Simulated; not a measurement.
Working through an atomisation energy of Br2H2OSi, SMILES O[SiH](Br)Br

Computed with the Python package of the program (0.2.0).

Typed at the interpreter:
```pycon
>>> from collections import Counter
>>> import dft as az
>>> from ase import Atoms
>>> config = {
...     "basis": "def2-SVPD",
...     "functional": "r2scan0",
... }
>>> def energy_of(molecule, charge=0, unpaired=0):
...     calc = molecule.calculation().basis(gaussian=config["basis"]).functional(config["functional"])
...     if charge:
...         calc = calc.charge(charge)
...     if unpaired:
...         calc = calc.spin("collinear", total=unpaired)
...     report = calc.run(threads=1, backend="cpu").report
...     if report["published_state_doubts"]:
...         print("  doubts:", report["published_state_doubts"])
...     return report["free_energy_ev"]
...
>>> atoms = Atoms(["O", "Si", "Br", "Br", "H", "H"], positions=[
...     [0.5064, 1.1912, -0.345],
...     [0.0181, -0.1882, 0.373],
...     [0.9549, -1.8268, -0.7505],
...     [-2.0942, -0.3691, 0.1939],
...     [0.2155, 1.2997, -1.3099],
...     [0.4414, -0.1708, 1.7924],
... ])
>>> mol = az.Crystal.molecule_from_ase(atoms)
>>> unpaired = {"O": 2, "Si": 2, "Br": 1, "H": 1}
>>> counts = Counter(site.symbol for site in mol.cartesian_sites)
>>> atom_energy = {s: energy_of(az.Crystal.molecule().atom(s, (0, 0, 0)), 0, unpaired[s]) for s in counts}

>>> whole = energy_of(mol, 0, 0)
>>> for s, e in atom_energy.items():
...     print(f"{s:2s} x{counts[s]}  {e:14.5f} eV")
...
O  x1     -2039.97184 eV
Si x1     -7870.73857 eV
Br x2    -70036.39620 eV
H  x2       -13.58464 eV
>>> print(f"Br2H2OSi: {whole:.5f} eV")
Br2H2OSi: -150030.26457 eV
>>> split = sum(counts[s] * e for s, e in atom_energy.items()) - whole
>>> print(f"atomisation energy (no zero-point term): {split:.3f} eV, {split / sum(counts.values()):.3f} eV an atom")
atomisation energy (no zero-point term): 19.592 eV, 3.265 eV an atom
```

19.592 eV from the electronic energies, without the zero-point term.

Notes:
- The settings weren't tested for convergence.
- The geometry is a force-field or estimated start, not a minimum of this method, and the basis set is short of its limit. All parts are taken at fixed geometry, without zero-point energy.
- The spin-orbit lowering of heavy atoms is left out.
- The whole script took 8.2 s on 1 thread of Intel(R) Xeon(R) 6975P-C (Granite Rapids) (shared host), peak memory 0.5 GiB.

(Lines on the test bed's own set-up are left out of the output.)
